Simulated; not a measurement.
# Na (sc type): how the settings move a single-point run

Aim: see which settings change the result for Na (sc type), by how much, and at what cost.

Program: an electronic-structure code. Level of theory: reference: DFT, PBEsol, all-electron LAPW, scalar-relativistic. These are calculated values, not measurements.

1 further run of the same task is left out (it didn't finish). Runs told in other sessions of the task aren't counted.

## (1) The system as given

Symmetry: Pm-3m, No. 221, cubic system. The conventional cell has a = 3.254 Å, b = 3.254 Å, c = 3.254 Å, α = 90.00°, β = 90.00°, γ = 90.00°. Na (site symmetry m-3m) is surrounded by 6 Na at 3.25 Å.

Structure file:

```cif
data_structure
_symmetry_space_group_name_H-M 'P 1'
_symmetry_Int_Tables_number 1
_cell_length_a 3.2538
_cell_length_b 3.2538
_cell_length_c 3.2538
_cell_angle_alpha 90.000
_cell_angle_beta 90.000
_cell_angle_gamma 90.000
_cell_volume 34.45
loop_
_atom_site_label
_atom_site_type_symbol
_atom_site_fract_x
_atom_site_fract_y
_atom_site_fract_z
_atom_site_occupancy
Na1 Na 0.00000 0.00000 0.00000 1
```

## (2) Baseline

The input, input.yaml:

```yaml
crystal:
  lattice:
    - [3.2537549657, 0.0, 0.0]
    - [0.0, 3.2537549657, 0.0]
    - [0.0, 0.0, 3.2537549657]
  atoms:
    - { symbol: Na, position: [0.0, 0.0, 0.0] }
kpoints:
  mp_grid: { grid: [12, 12, 12] }
  band_path:
    path:
      - [0.0, 0.0, 0.0]
      - [0.0, 0.5, 0.0]
      - [0.5, 0.5, 0.0]
      - [0.0, 0.0, 0.0]
      - [0.5, 0.5, 0.5]
      - [0.0, 0.5, 0.0]
      - [0.5, 0.5, 0.5]
      - [0.5, 0.5, 0.0]
    npoints: 8
scf:
  occupations: { method: fermi_dirac, width: 0.08 }
hamiltonian:
  xc: pbesol
  pseudopotentials: { kind: all_electron, lapw: { basis_error: 0.001 } }
output:
  forces: true
  stress: true
  eigenvalues: true
  populations: true
  dos: { projected: true, de: 0.2, e_range: [-14, 8] }
```

Run with:

```sh
$ dft run input.yaml --threads 1 --pin off --max-ram 2048MiB --backend cpu --events-out ev --progress --plain --runs-dir out
```

Excerpt of the output:

```text
[...]
Basis set: ecut = 110.08227071593407 eV, 81 PW (Γ), exchange–correlation at level 2
[...]
k-points: 84 of 1728
[...]
SCF iter   1: F=—  HF=-4409.410392 eV  |F-HF|=—  |Δ(HF+E_count)|=         —  Δρ=3.19e-3  dr2=7.30e-3  ethr=8.10e-5  ⟨swp⟩=3.7  Hψ=5732  notcnv=0
preconditioner: auto → none  [metal: Δε(μ)=0.055 eV  Ē_g=8.219 eV  σ=0.080 eV  W_gap=0.17  n_scr=6 (ndim 8)  ℏωp=6.3 eV  f_vac=0.000  D(μ)=0.53/eV (n_scr^D=0)  sad-step TF]
SCF iter   2: F=—  HF=-4409.406816 eV  |F-HF|=—  |Δ(HF+E_count)|=   3.58e-3  Δρ=2.30e-3  dr2=4.01e-3  ethr=8.10e-5  ⟨swp⟩=2.0  Hψ=1923  notcnv=0
[...]
SCF iter   5: F=—  HF=-4409.405787 eV  |F-HF|=—  |Δ(HF+E_count)|=   1.64e-6  Δρ=8.42e-6  dr2=5.65e-8  ethr=6.16e-8  ⟨swp⟩=2.0  Hψ=1926  notcnv=0
SCF iter   6: F=-4409.405787 eV  HF=-4409.405787 eV  |F-HF|=3.06e-10  |Δ(HF+E_count)|=   1.91e-8  Δρ=6.25e-7  dr2=2.95e-10  ethr=6.28e-10  ⟨swp⟩=2.1  Hψ=1937  notcnv=0
[...]
SCF converged after 6 iterations
Free energy (F): -4409.405787 eV
[...]
E sigma→0 (E₀):  -4409.400471 eV
[...]
Fermi energy:    1.906139 eV
[...]
  P = ⅓ Tr σ = 0.9696 GPa (9.696 kbar)
[...]
```

It took 2.3 s on 1 thread of Arm Neoverse V2, shared host; peak memory 0.21 GiB.

## (3) Changing settings: symmetry.detect false, lower_state_search standard

Changes to input.yaml since step 2:

```diff
@@ -7,2 +7,3 @@
     - { symbol: Na, position: [0.0, 0.0, 0.0] }
+  symmetry: { detect: false }
 kpoints:
@@ -22,2 +23,3 @@
   occupations: { method: fermi_dirac, width: 0.08 }
+  lower_state_search: standard
 hamiltonian:
@@ -30,2 +32 @@
   populations: true
-  dos: { projected: true, de: 0.2, e_range: [-14, 8] }
```

Run with:

```sh
$ dft run input.yaml --threads 1 --pin off --max-ram 2048MiB --backend cpu --events-out ev --progress --plain --runs-dir out
```

The program printed, cut to the lines that bear on the results:

```text
Na: projections on atomic orbitals take those of the free atom 1s2 2s2 2p6 3s1, of charge +0.00 (hamiltonian.pseudopotentials.projection_atoms)
LAPW: plane waves up to 5.375 Å⁻¹, error target 1.0e-3 eV per atom; small_component_spin mean_spin; Na in spheres of 1.627 Å, 9 of its electrons in bands, Dirac shells []
[...]
Pseudopotentials: kind: all_electron
Pseudopotential: Na, LAPW, valence charge 9, Koelling and Harmon's equation, gaussian nucleus
Functional definition: PBEsol
[...]
Crystal: 1 atoms, lattice volume = 34.447 Å³
Basis set: ecut = 110.08227071593407 eV, 81 PW (Γ), exchange–correlation at level 2
Bands: 9, of which v1, the nominal top of the filled ones, is band 5 counted from 1 (4 counted from 0)
Symmetry: 1 space group operations
k-points: 868 of 1728 (time reversal used)
[...]
SCF iter   1: F=—  HF=-4409.410392 eV  |F-HF|=—  |Δ(HF+E_count)|=         —  Δρ=3.19e-3  dr2=7.30e-3  ethr=8.11e-5  ⟨swp⟩=3.6  Hψ=58646  notcnv=0
[...]
SCF iter   6: F=-4409.405787 eV  HF=-4409.405787 eV  |F-HF|=3.03e-10  |Δ(HF+E_count)|=   1.92e-8  Δρ=6.25e-7  dr2=2.94e-10  ethr=6.28e-10  ⟨swp⟩=2.2  Hψ=19958  notcnv=0
[...]
NSCF: frozen V_eff on 57 k-points
SCF converged after 6 iterations
Free energy (F): -4409.405787 eV
[...]
E sigma→0 (E₀):  -4409.400471 eV
Entropy (-TS):   -0.010632 eV (-10.632 meV/atom)
Fermi energy:    1.906139 eV
[...]
--- Forces (eV/Å), atoms counted from 1 ---
  atom   1  Na     0.00000000     0.00000000     0.00000000
[...]
--- Stress (GPa, compression-positive) ---
        0.969579       0.000000      -0.000000
        0.000000       0.969579       0.000000
       -0.000000       0.000000       0.969579
  P = ⅓ Tr σ = 0.9696 GPa (9.696 kbar)
--- Band table (eV; the first three rows and the last of 868) ---
  k-point 0: bands = ["-51.0126", "-23.0667", "-23.0667", "-23.0667", "-1.5348", "10.7095", "10.7095", "12.3574", "12.3574"]
[...]
--- Löwdin populations: 1 site ---
  site symbol       q [e]
     0     Na     10.9292
  spilling = 0.006435 (of n_electrons = 11.000000)
```

Wall time 26 s (1 thread of Arm Neoverse V2, shared host); peak memory 0.39 GiB.

The changed input (use of symmetry and search for lower states) leaves the energy the same to the digits printed.

## (4) Changed: occupations.method gaussian, occupations.width 0.001

Changes to input.yaml since step 2:

```diff
@@ -21,3 +21,3 @@
 scf:
-  occupations: { method: fermi_dirac, width: 0.08 }
+  occupations: { method: gaussian, width: 0.001 }
 hamiltonian:
@@ -30,2 +30 @@
   populations: true
-  dos: { projected: true, de: 0.2, e_range: [-14, 8] }
```

Run with:

```sh
$ dft run input.yaml --threads 1 --pin off --max-ram 2048MiB --backend cpu --events-out ev --progress --plain --runs-dir out
```

The program printed, cut to the lines that bear on the results:

```text
Na: projections on atomic orbitals take those of the free atom 1s2 2s2 2p6 3s1, of charge +0.00 (hamiltonian.pseudopotentials.projection_atoms)
LAPW: plane waves up to 5.375 Å⁻¹, error target 1.0e-3 eV per atom; small_component_spin mean_spin; Na in spheres of 1.627 Å, 9 of its electrons in bands, Dirac shells []
[...]
[... 3 set-up lines as earlier in the session ...]
[...]
Crystal: 1 atoms, lattice volume = 34.447 Å³
Basis set: ecut = 110.08227071593407 eV, 81 PW (Γ), exchange–correlation at level 2
Bands: 9, of which v1, the nominal top of the filled ones, is band 5 counted from 1 (4 counted from 0)
Symmetry: 48 space group operations
Space group: Pm-3m (ITA 221), of the structure as read, at distance tolerance 3.3e-5 Å
k-points: 84 of 1728
[...]
SCF iter   5: F=-4409.399548 eV  HF=-4409.399548 eV  |F-HF|=1.98e-9  |Δ(HF+E_count)|=   2.10e-7  Δρ=9.05e-7  dr2=4.28e-10  ethr=2.85e-10  ⟨swp⟩=2.5  Hψ=1951  notcnv=0
[...]
NSCF: frozen V_eff on 57 k-points
SCF converged after 5 iterations
Free energy (F): -4409.399548 eV
[...]
E sigma→0 (E₀):  -4409.399541 eV
Entropy (-TS):   -0.000013 eV (-0.013 meV/atom)
Fermi energy:    1.920607 eV
[...]
--- Forces (eV/Å), atoms counted from 1 ---
  atom   1  Na    -0.00000000     0.00000000     0.00000000
[...]
--- Stress (GPa, compression-positive) ---
        0.968230       0.000000       0.000000
        0.000000       0.968230       0.000000
        0.000000       0.000000       0.968230
  P = ⅓ Tr σ = 0.9682 GPa (9.682 kbar)
--- Band table (eV; the first three rows and the last of 84) ---
  k-point 0: bands = ["-51.0109", "-23.0651", "-23.0651", "-23.0651", "-1.5347", "10.7095", "10.7095", "12.3576", "12.3576"]
[...]
--- Löwdin populations: 1 site ---
  site symbol       q [e]
     0     Na     10.9345
  spilling = 0.005952 (of n_electrons = 11.000000)
```

Wall time 2.2 s (1 thread of Arm Neoverse V2, shared host); peak memory 0.2 GiB.

Changing the smearing moves the energy by +0.9 meV/atom (σ→0 values).

## (5) Side by side

| run | ending | energy change | pressure (GPa) | gap (eV) | force (eV/Å) | cycles | time |
| --- | --- | --- | --- | --- | --- | --- | --- |
| reference | converged | 0 | 1.0 | 0.00 | 0.00 | 6 | 2.3 s |
| 1: symmetry.detect false, lower_state_search standard | converged | 0.0 meV/atom | 1.0 | 0.00 | 0.00 | 6 | 26 s |
| 2: occupations.method gaussian, occupations.width 0.001 | converged | +0.9 meV/atom (σ→0) | 1.0 | 0.00 | 0.00 | 5 | 2.2 s |

Times don't compare one to one where runs were asked for different outputs or read a saved state (see the inputs); cycles may leave out searches for a lower state.

Residual by cycle in the longest SCF loop of each run; runs are numbered as in the table. The quantity is the density residual dr2, in eV.

| cycle | reference | run 1 | run 2 |
| --- | --- | --- | --- |
| 1 | 0.0073 | 0.0073 | 0.00711 |
| 2 | 0.00401 | 0.00401 | 0.00157 |
| 3 | 1.9e-4 | 1.9e-4 | 2.2e-5 |
| 4 | 5.5e-6 | 5.5e-6 | 2.6e-8 |
| 5 | 5.7e-8 | 5.7e-8 | 4.3e-10 |
| 6 | 3.0e-10 | 2.9e-10 | - |

**Reading.** Of the variants the dearest is «symmetry.detect false, lower_state_search standard» (26 s), the cheapest «occupations.method gaussian, occupations.width 0.001» (2.2 s), on a shared host.
